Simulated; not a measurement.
# CoO: a scan of the volume

Aim, for CoO: follow energy and moments against volume.

Method: DFT PBE+U, scalar-relativistic, plane waves, PAW.

## Step 1: Starting point

The structure is cubic, space group Pm-3m (No. 221). The conventional cell has a = 2.661 Å, b = 2.661 Å, c = 2.661 Å, α = 90.00°, β = 90.00°, γ = 90.00°. Co (site symmetry m-3m) is surrounded by 8 O at 2.30 Å. O (site symmetry m-3m) has 8 Co at 2.30 Å as nearest neighbours.

Coordinates:

```cif
data_structure
_symmetry_space_group_name_H-M 'Pm-3m'
_symmetry_Int_Tables_number 221
_cell_length_a 2.6613
_cell_length_b 2.6613
_cell_length_c 2.6613
_cell_angle_alpha 90.000
_cell_angle_beta 90.000
_cell_angle_gamma 90.000
_cell_volume 18.85
loop_
_atom_site_label
_atom_site_type_symbol
_atom_site_symmetry_multiplicity
_atom_site_Wyckoff_symbol
_atom_site_fract_x
_atom_site_fract_y
_atom_site_fract_z
_atom_site_occupancy
Co1 Co 1 a 0.00000 0.00000 0.00000 1
O1 O 1 b 0.50000 0.50000 0.50000 1
```

This cell was relaxed beforehand with the same method: volume 9.42 Å³/atom, gap on the mesh 0.87 eV, site moments up to 2.6 μB.

This is a hypothetical structure, made by putting the elements on a prototype's sites.

## Step 2: V/V0 = 0.8, start: antiferromagnetic, doubled cell, propagation vector (0, 0, 1/2)

File input.yaml:

```yaml
crystal:
  lattice:
    - [2.4704868704, 0.0, 0.0]
    - [0.0, 2.4704868704, 0.0]
    - [0.0, 0.0, 4.9409737408]
  atoms:
    - { symbol: Co, position: [0.0, 1.0, 1.0], spin: 3.0 }
    - { symbol: O, position: [0.5, 0.5, 0.25] }
    - { symbol: Co, position: [0.0, 1.0, 0.5], spin: -3.0 }
    - { symbol: O, position: [0.5, 0.5, 0.75] }
basis:
  ecutwfc: 420
kpoints:
  mp_grid: { grid: [10, 10, 5] }
hamiltonian:
  xc: pbe
  hubbard: { sites: [{ species: Co, l: d, u_eff: 3.32 }] }
scf:
  occupations: { method: gaussian, width: 0.02 }
output:
  forces: true
  stress: true
  eigenvalues: true
  populations: true
magnetization:
  spin_polarized: true
```

Command:

```bash
$ dft run input.yaml --threads 1 --pin off --max-ram 2560MiB --backend cpu --events-out ev --progress --plain --runs-dir out
```

The log of the run:

```text
Warning: RAYON_NUM_THREADS=1 ignored (pool sized by the plan → 1); use --threads N
Co: projections on atomic orbitals take those of the free atom [Ne] 3s2 3p6 3d7 4s2, of charge +0.00 (hamiltonian.pseudopotentials.projection_atoms); the dataset's partial waves leave at most 1.4e-6 of an orbital's norm unspanned inside its sphere
O: projections on atomic orbitals take those of the free atom [He] 2s2 2p4, of charge +0.00 (hamiltonian.pseudopotentials.projection_atoms); the dataset's partial waves leave at most 1.9e-8 of an orbital's norm unspanned inside its sphere
Engine: dft, x86_64-unknown-linux-gnu
Pseudopotentials: kind: paw
Pseudopotential: Co, paw, valence charge 17, recommended cutoff 420 eV (normal), Co.paw
Pseudopotential: O, paw, valence charge 6, recommended cutoff 420 eV (normal), O.paw
Functional definition: PBE
  parameter kappa = 0.804
  parameter beta = 0.06672455060314922
  exchange = pbe_x(kappa = kappa, mu = beta*pi^2/3)
  correlation = pbe_c(beta = beta)
Crystal: 4 atoms, lattice volume = 30.156 Å³
Basis set: ecut = 420 eV, 593 PW (Γ), exchange–correlation on 36×36×72 points (8 copies of the dense FFT grid, shifted against one another)
Bands: 32, of which v1, the nominal top of the filled ones, is band 23 counted from 1 (22 counted from 0)
Symmetry: 16 space group operations
Space group: P4/mmm (ITA 123), of the structure as read, at distance tolerance 3.1e-5 Å
Magnetic group: BNS 123.348 (UNI 1008), of the structure as read, at distance tolerance 3.1e-5 Å
k-points: 63 of 500
Non-local potential: Co, projectors of the file, l = 0: 3, l = 1: 2, l = 2: 3, l = 3: 1
Non-local potential: O, projectors of the file, l = 0: 2, l = 1: 2, l = 2: 1
PAW form: soft (Blöchl's): semilocal exchange-correlation on the pseudo side does not see the compensation charge
PAW one-centre angular grid: Co, 590 points (default); XC on 64 Gauss nodes
PAW one-centre angular grid: O, 110 points (default); XC on 64 Gauss nodes
Initial density: superposition of atomic densities (chi_scale 0.1, normalization cell, long waves kept (reshape's long-wave potential 0.00 eV rms))
Starting moments: Σ|m| = 6 μB on 2 of 4 sites
Starting magnetic order: antiferromagnet; a translation exchanges its spin sublattices: spin-degenerate at every k-point
Initial wavefunctions: pseudopotential atomic-orbital guess
Functional: x = pbe(κ = 0.804, μ = 0.2195149727645171), c = pbe(β = 0.06672455060314922)
SCF iter   1: F=—  HF=-11382.376558 eV  |F-HF|=—  |Δ(HF+E_count)|=         —  Δρ=2.96e-1 (↑2.96e-1 ↓2.96e-1)  dr2=5.83e1  dr2_m=7.90e0  M=0.000 μB ∫|m|=2.693 μB  β_m=0.30  ethr=3.10e-3  ⟨swp⟩=5.0  Hψ=7224  notcnv=0
preconditioner: auto → Kerker (q_TF=auto, 2.927 Å⁻¹)  [metal: Δε(μ)=0.006 eV  Ē_g=14.622 eV  σ=0.020 eV  W_gap=0.16  n_scr=16 (ndim 8)  ℏωp=37.0 eV  f_vac=0.000  D(μ)=7.55/eV (n_scr^D=150)]
spin=Collinear: Kerker preconditioning applied to the charge; magnetization (m = ρ↑ − ρ↓) channel mixes plain (no charge-response kernel on spin).
SCF iter   2: F=—  HF=-11378.046887 eV  |F-HF|=—  |Δ(HF+E_count)|=    4.33e0  Δρ=7.42e-2 (↑7.42e-2 ↓7.42e-2)  dr2=1.72e0  dr2_m=3.79e-1  M=0.000 μB ∫|m|=4.922 μB  β_m=1.00  ethr=3.10e-3  ⟨swp⟩=3.0  Hψ=4690  notcnv=0  defer=204
SCF iter   3: F=—  HF=-11378.181782 eV  |F-HF|=—  |Δ(HF+E_count)|=   1.35e-1  Δρ=4.15e-2 (↑4.15e-2 ↓4.15e-2)  dr2=4.18e-1  dr2_m=6.71e-2  M=0.000 μB ∫|m|=4.907 μB  β_m=0.30  ethr=3.10e-3  ⟨swp⟩=2.3  Hψ=3464  notcnv=0  defer=211
SCF iter   4: F=—  HF=-11379.036621 eV  |F-HF|=—  |Δ(HF+E_count)|=   8.55e-1  Δρ=2.59e-2 (↑2.59e-2 ↓2.59e-2)  dr2=1.22e-1  dr2_m=1.00e-1  M=0.000 μB ∫|m|=4.905 μB  β_m=0.30  ethr=9.09e-4  ⟨swp⟩=2.7  Hψ=3466  notcnv=0  defer=207
Mixer restart at iter 4: flushing history
spin-set hold released at iteration 4 (site moments contracting): the magnetisation degrees of freedom join the quasi-Newton model from the next iteration; the mixer history was flushed
SCF iter   5: F=—  HF=-11379.644076 eV  |F-HF|=—  |Δ(HF+E_count)|=   6.07e-1  Δρ=2.25e-2 (↑2.25e-2 ↓2.25e-2)  dr2=8.08e-2  dr2_m=7.34e-2  M=0.000 μB ∫|m|=5.045 μB  β_m=0.65  ethr=2.65e-4  ⟨swp⟩=2.2  Hψ=2961  notcnv=0  defer=182
SCF iter   6: F=—  HF=-11380.354203 eV  |F-HF|=—  |Δ(HF+E_count)|=   7.10e-1  Δρ=8.94e-3 (↑8.94e-3 ↓8.94e-3)  dr2=1.01e-2  dr2_m=1.23e-2  M=0.000 μB ∫|m|=5.139 μB  β_m=0.77  ethr=1.76e-4  ⟨swp⟩=3.0  Hψ=3926  notcnv=0  defer=176
SCF iter   7: F=—  HF=-11380.423347 eV  |F-HF|=—  |Δ(HF+E_count)|=   6.91e-2  Δρ=5.81e-3 (↑5.81e-3 ↓5.81e-3)  dr2=2.77e-2  dr2_m=1.54e-3  M=0.000 μB ∫|m|=5.219 μB  β_m=0.75  ethr=2.20e-5  ⟨swp⟩=3.0  Hψ=4488  notcnv=0  defer=179
SCF iter   8: F=—  HF=-11380.417218 eV  |F-HF|=—  |Δ(HF+E_count)|=   6.13e-3  Δρ=1.20e-3 (↑1.20e-3 ↓1.20e-3)  dr2=8.65e-4  dr2_m=1.44e-4  M=0.000 μB ∫|m|=5.199 μB  β_m=0.82  ethr=2.20e-5  ⟨swp⟩=2.7  Hψ=3564  notcnv=0  defer=179
SCF iter   9: F=—  HF=-11380.417278 eV  |F-HF|=—  |Δ(HF+E_count)|=   6.00e-5  Δρ=6.18e-4 (↑6.18e-4 ↓6.18e-4)  dr2=1.66e-4  dr2_m=7.31e-6  M=0.000 μB ∫|m|=5.195 μB  β_m=0.91  ethr=1.88e-6  ⟨swp⟩=2.0  Hψ=2806  notcnv=0  defer=179
SCF iter  10: F=—  HF=-11380.417282 eV  |F-HF|=—  |Δ(HF+E_count)|=   3.88e-6  Δρ=1.94e-4 (↑1.94e-4 ↓1.94e-4)  dr2=1.33e-5  dr2_m=4.16e-6  M=0.000 μB ∫|m|=5.195 μB  β_m=0.81  ethr=3.61e-7  ⟨swp⟩=1.0  Hψ=1860  notcnv=0  defer=179
SCF iter  11: F=—  HF=-11380.417280 eV  |F-HF|=—  |Δ(HF+E_count)|=   2.24e-6  Δρ=5.44e-5 (↑5.44e-5 ↓5.44e-5)  dr2=3.17e-7  dr2_m=6.14e-7  M=0.000 μB ∫|m|=5.195 μB  β_m=0.91  ethr=2.89e-8  ⟨swp⟩=2.0  Hψ=3276  notcnv=0  defer=179
SCF iter  12: F=-11380.417280 eV  HF=-11380.417280 eV  |F-HF|=2.64e-8  |Δ(HF+E_count)|=   2.85e-7  Δρ=8.60e-6 (↑8.60e-6 ↓8.60e-6)  dr2=3.93e-8  dr2_m=7.35e-10  M=0.000 μB ∫|m|=5.195 μB  ethr=2.17e-10  ⟨swp⟩=9.2  Hψ=9031  notcnv=0
SCF 1 converged in 12 iterations: F = -11380.417280 eV  dr2 = 3.93e-8
SCF converged after 12 iterations
Magnetization: 0.0000 μB (23.0000 up, 23.0000 down)
Absolute magnetization: 5.1912 μB (∫|ρ↑−ρ↓|, with the PAW one-centre terms)
Spin contamination: 2.7775 ħ² per cell (⟨S²⟩ above its minimum at these occupations)
Per-site moments (μB) at R_I (Å): [(2.41875423670275, 0.8825455606614546), (-4.340304034105288e-16, 0.8825455606614546), (-2.41875423670275, 0.8825455606614546), (4.479526093737978e-16, 0.8825455606614546)]
Free energy (F): -11380.417280 eV
Harris-Foulkes:  -11380.417280 eV  (|F-HF|=2.64e-8)
Internal energy: -11380.417280 eV  (E = F + TS)
E sigma→0 (E₀):  -11380.417280 eV
Fermi energy:    19.311549 eV
--- Per-component energies (eV) ---
  E_band       = -415.437471
  E_kinetic    = 1252.903249
  E_local      = -6017.007716  (includes V_loc(G=0)·N_el)
  E_nonlocal   = 1033.105043
  E_hartree    = 2498.173058
  E_xc         = -463.178863
  E_vxc        = -595.766136  (∫ρ·V_xc dr)
  E_hubbard    = 1.661250  (on-site DFT+U / exact-exchange correction)
  E_vhub       = -21.299086  (the Hubbard potential's part of the band-sum identity)
  E_paw        = -3357.797642  (= ΣΔE_a)
  E_vpaw       = -1063.711827  (= ΣTr[D̂ρ^β])
  E_aug_tail   = 0.005048  (compensation charges beyond the density's cutoff)
  E_ewald      = -6328.280707
  E_smearing   = -0.000000  (= −TS)
  E_closure    = -0.000000  (closes the sum)
  Σ components = -11380.417280   (vs F -11380.417280, Δ=0.00e0)
--- Forces (eV/Å), atoms counted from 1 ---
  atom   1  Co    -0.00000000     0.00000000     0.00000000
  atom   2  O      0.00000000    -0.00000000    -0.00000000
  atom   3  Co    -0.00000000     0.00000000     0.00000000
  atom   4  O      0.00000000    -0.00000000     0.00000000
  max |Σ_I F_I| component: 9.47e-30 eV/Å
--- Stress (GPa, compression-positive) ---
       58.049001       0.000000       0.000000
        0.000000      58.049001       0.000000
        0.000000       0.000000      61.220964
  P = ⅓ Tr σ = 59.1063 GPa (591.063 kbar)
--- Band table (eV; the first three rows and the last of 126) ---
  k-point 0 ↑: bands = ["-78.1602", "-75.1159", "-41.4886", "-41.3551", "-41.3551", "-38.4913", "-38.3747", "-38.3747", "-2.6016", "-0.7744", "8.8056", "12.8604", "13.1558", "13.1919", "13.1919", "14.1662", "14.6621", "16.1655", "16.1657", "16.1657", "17.3494", "17.3626", "17.3626", "21.0025", "21.4531", "21.6464", "21.6464", "26.7012", "29.4294", "35.7659", "35.8022", "35.8044"]
  k-point 1 ↑: bands = ["-78.1597", "-75.1154", "-41.4878", "-41.3551", "-41.3551", "-38.4930", "-38.3746", "-38.3746", "-2.4610", "-0.9974", "9.2706", "12.8762", "12.9613", "13.2178", "13.2178", "14.1459", "14.6623", "15.7235", "16.0312", "16.0312", "17.0973", "17.5034", "17.5034", "21.0022", "21.5946", "21.5946", "22.1019", "25.9364", "30.5143", "35.4465", "35.7288", "35.8434"]
  k-point 2 ↑: bands = ["-78.1591", "-75.1148", "-41.4866", "-41.3551", "-41.3551", "-38.4957", "-38.3746", "-38.3746", "-2.0680", "-1.5169", "10.4739", "11.9988", "12.9030", "13.2618", "13.2618", "14.1120", "14.6624", "15.4450", "15.8482", "15.8482", "16.5872", "17.6965", "17.6965", "21.0018", "21.5084", "21.5084", "23.3637", "24.7142", "32.4458", "34.2660", "35.7002", "35.8785"]
  k-point 62 ↓: bands = ["-78.1190", "-75.0706", "-41.5168", "-41.5168", "-41.4472", "-38.5606", "-38.5606", "-38.4515", "0.4400", "0.9572", "10.2751", "10.2751", "11.4951", "11.7222", "11.7222", "14.1353", "14.5811", "16.2301", "16.2301", "16.2469", "16.4014", "17.9856", "18.0540", "20.9052", "20.9052", "21.7159", "26.0427", "26.5555", "28.5490", "28.5490", "30.2627", "30.2627"]
Occupation matrices written to <dir>
--- Löwdin populations: 4 sites ---
  site symbol       q [e]    m [muB]
     0     Co     15.9168     2.4578
     1      O      6.9575    -0.0000
     2     Co     15.9168    -2.4578
     3      O      6.9575    -0.0000
  spilling = 0.005463 (of n_electrons = 46.000000)
```

Run time: 3.2 s. Hardware: 1 thread of AMD EPYC 9R45 (Zen 5), shared host; peak memory 0.48 GiB.

Result: -2845.1043 eV/atom at zero smearing, pressure 59.11 GPa and a gap of 2.29 eV on the mesh. Site moments in spheres: Co +2.42, Co -2.42 μB; cell moment 0.00 μB.

## Step 3: V/V0 = 0.86, start: antiferromagnetic, doubled cell, propagation vector (0, 0, 1/2)

input.yaml: that of step 2 with these lines changed.

```diff
@@ -2,5 +2,5 @@
   lattice:
-    - [2.4704868704, 0.0, 0.0]
-    - [0.0, 2.4704868704, 0.0]
-    - [0.0, 0.0, 4.9409737408]
+    - [2.5307662739, 0.0, 0.0]
+    - [0.0, 2.5307662739, 0.0]
+    - [0.0, 0.0, 5.0615325478]
   atoms:
```

Command:

```bash
$ dft run input.yaml --threads 1 --pin off --max-ram 2560MiB --backend cpu --events-out ev --progress --plain --runs-dir out
```

The log of the run:

```text
[... 45 lines left out ...]
SCF 1 converged in 12 iterations: F = -11381.054534 eV  dr2 = 2.01e-8
SCF converged after 12 iterations
Magnetization: 0.0000 μB (23.0000 up, 23.0000 down)
Absolute magnetization: 5.2701 μB (∫|ρ↑−ρ↓|, with the PAW one-centre terms)
Spin contamination: 2.8170 ħ² per cell (⟨S²⟩ above its minimum at these occupations)
Per-site moments (μB) at R_I (Å): [(2.466472232122773, 0.9040795022482933), (-5.129445677935526e-16, 0.9040795022482933), (-2.466472232122773, 0.9040795022482933), (5.264383432389316e-16, 0.9040795022482933)]
Free energy (F): -11381.054534 eV
Harris-Foulkes:  -11381.054534 eV  (|F-HF|=4.40e-9)
Internal energy: -11381.054534 eV  (E = F + TS)
E sigma→0 (E₀):  -11381.054534 eV
Fermi energy:    17.618985 eV
--- Per-component energies (eV) ---
  E_band       = -486.079074
  E_kinetic    = 1245.183170
  E_local      = -6240.807782  (includes V_loc(G=0)·N_el)
  E_nonlocal   = 1030.605355
  E_hartree    = 2576.818045
  E_xc         = -461.087431
  E_vxc        = -592.852802  (∫ρ·V_xc dr)
  E_hubbard    = 1.542585  (on-site DFT+U / exact-exchange correction)
  E_vhub       = -21.448246  (the Hubbard potential's part of the band-sum identity)
  E_paw        = -3355.763510  (= ΣΔE_a)
  E_vpaw       = -1060.392421  (= ΣTr[D̂ρ^β])
  E_aug_tail   = 0.004720  (compensation charges beyond the density's cutoff)
  E_ewald      = -6177.549686
  E_smearing   = -0.000000  (= −TS)
  E_closure    = -0.000000  (closes the sum)
  Σ components = -11381.054534   (vs F -11381.054534, Δ=0.00e0)
--- Forces (eV/Å), atoms counted from 1 ---
  atom   1  Co     0.00000000     0.00000000     0.00000000
  atom   2  O      0.00000000    -0.00000000    -0.00000000
  atom   3  Co     0.00000000     0.00000000     0.00000000
  atom   4  O      0.00000000    -0.00000000     0.00000000
  max |Σ_I F_I| component: 3.51e-29 eV/Å
--- Stress (GPa, compression-positive) ---
       31.910729       0.000000       0.000000
        0.000000      31.910729       0.000000
        0.000000       0.000000      34.333594
  P = ⅓ Tr σ = 32.7184 GPa (327.184 kbar)
--- Band table (eV; the first three rows and the last of 126) ---
  k-point 0 ↑: bands = ["-79.8902", "-76.8067", "-43.2005", "-43.0980", "-43.0980", "-40.1683", "-40.0787", "-40.0787", "-3.5191", "-1.9126", "7.8186", "11.4024", "11.6683", "11.6683", "11.7250", "12.7131", "12.8547", "14.7471", "14.7484", "14.7484", "15.5366", "15.7354", "15.7354", "19.0793", "19.2883", "19.8440", "19.8440", "24.3781", "26.8910", "33.5840", "33.5860", "33.9350"]
  k-point 1 ↑: bands = ["-79.8900", "-76.8064", "-43.2002", "-43.0980", "-43.0980", "-40.1693", "-40.0787", "-40.0787", "-3.3934", "-2.1043", "8.2407", "11.4141", "11.5766", "11.6857", "11.6857", "12.6980", "12.8548", "14.2206", "14.6337", "14.6337", "15.3281", "15.8581", "15.8581", "19.2881", "19.7553", "19.8009", "19.8009", "23.5896", "27.9900", "33.1258", "33.5967", "33.8982"]
  k-point 2 ↑: bands = ["-79.8894", "-76.8059", "-43.1996", "-43.0980", "-43.0980", "-40.1710", "-40.0788", "-40.0788", "-3.0432", "-2.5566", "9.3369", "10.7482", "11.4336", "11.7147", "11.7147", "12.6731", "12.8549", "13.8080", "14.4823", "14.4823", "14.9034", "16.0239", "16.0239", "19.2877", "19.7296", "19.7296", "21.0219", "22.3614", "29.9192", "31.7949", "33.6253", "33.8327"]
  k-point 62 ↓: bands = ["-79.8605", "-76.7741", "-43.2215", "-43.2215", "-43.1708", "-40.2218", "-40.2218", "-40.1386", "-0.8024", "-0.3615", "9.1435", "9.1435", "10.1561", "10.6647", "10.6647", "12.8620", "12.9441", "14.5119", "14.5119", "14.5193", "14.5700", "16.1175", "16.2789", "19.1971", "19.1971", "19.8799", "23.8673", "24.4046", "26.4087", "26.4087", "27.9829", "27.9829"]
Occupation matrices written to <dir>
--- Löwdin populations: 4 sites ---
  site symbol       q [e]    m [muB]
     0     Co     15.9004     2.5053
     1      O      6.9709     0.0000
     2     Co     15.9004    -2.5053
     3      O      6.9709     0.0000
  spilling = 0.005596 (of n_electrons = 46.000000)
```

Wall time 3.4 s (1 thread of AMD EPYC 9R45 (Zen 5), shared host); peak memory 0.49 GiB.

This run gives -2845.2636 eV/atom at zero smearing, pressure 32.72 GPa and a gap of 2.34 eV on the mesh. Site moments in spheres: Co +2.47, Co -2.47 μB; cell moment 0.00 μB.

[end of part 1 of 4]
